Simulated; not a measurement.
# Al2Ni3: the cost of one run

Program: an electronic-structure code. Level of theory: DFT PBE, scalar-relativistic, plane waves, PAW, unless a step names another level. These are calculated values, not measurements.

### 1 Starting point

Symmetry: I4/mmm, No. 139, tetragonal system. The conventional cell has a = 2.905 Å, b = 2.905 Å, c = 14.037 Å, α = 90.00°, β = 90.00°, γ = 90.00°. Around Al (site symmetry 4mm) lie 9 Ni at 2.43 to 2.78 Å. Around Ni (site symmetry 4/mmm) lie 8 Al at 2.52 Å and 6 Ni at 2.77 to 2.90 Å. Ni (site symmetry 4mm) is surrounded by 5 Al at 2.43 to 2.78 Å and 9 Ni at 2.53 to 2.90 Å.

Coordinates:

```xyz
5
Lattice="-1.4524 1.4524 7.0184 1.4524 -1.4524 7.0184 1.4524 1.4524 -7.0184" Properties=species:S:1:pos:R:3 pbc="T T T"
Al    0.0000    0.0000   12.5690
Al    0.0000    0.0000    1.4677
Ni    0.0000    0.0000    7.0184
Ni    0.0000    0.0000    9.7907
Ni    0.0000    0.0000    4.2460
```

The cell was relaxed beforehand at this level, from a generated guess; it is a trial structure. At a tolerance of 0.05 Å it has space group I4/mmm (No. 139); it has 11.84 Å³/atom, an uncorrected energy of -0.54 eV/atom over the elements.

### 2 Bands, states and charges

input.yaml reads:

```yaml
crystal:
  lattice:
    - [-1.4523724482, 1.4523724482, 7.0183518234]
    - [1.4523724482, -1.4523724482, 7.0183518234]
    - [1.4523724482, 1.4523724482, -7.0183518234]
  atoms:
    - { symbol: Al, position: [0.895436694, 0.895436694, 0.0] }
    - { symbol: Al, position: [0.104563306, 0.104563306, 0.0] }
    - { symbol: Ni, position: [0.5, 0.5, 0.0] }
    - { symbol: Ni, position: [0.6975091312, 0.6975091312, 0.0] }
    - { symbol: Ni, position: [0.3024908688, 0.3024908688, 0.0] }
basis:
  ecutwfc: 420
kpoints:
  mp_grid: { grid: [20, 20, 20] }
  band_path:
    path:
      - [[0.0, 0.0, 0.0], [0.0, 0.0, 0.5], [0.25, 0.25, 0.25], [0.0, 0.5, 0.0], [0.0, 0.0, 0.0], [0.5, 0.5, -0.5], [0.26070596, 0.73929404, -0.26070596]]
      - [[-0.26070596, 0.26070596, 0.26070596], [0.0, 0.0, 0.0]]
      - [[0.0, 0.0, 0.5], [-0.02141193, 0.02141193, 0.5]]
      - [[0.5, 0.5, -0.02141193], [0.5, 0.5, -0.5]]
    npoints: 14
hamiltonian:
  xc: pbe
scf:
  occupations: { method: gaussian, width: 0.1 }
  n_extra_bands: 12
output:
  forces: true
  stress: true
  eigenvalues: true
  populations: true
  dos: { projected: true, de: 0.02, nscf_kmesh: { grid: [24, 24, 24] } }
  bader: true
  write_density: true
  write_potential: true
  elf: true
  volumetric_format: npy
```

Started as:

```console
$ dft run input.yaml --threads 4 --pin off --max-ram 8192MiB --backend cpu --events-out ev --progress --plain --runs-dir out
```

**Question.** How long does this run take on 4 threads of AMD EPYC 9R45 (Zen 5), shared host, and how much memory does it need?

About 28 s, with a peak of 1.9 GiB.
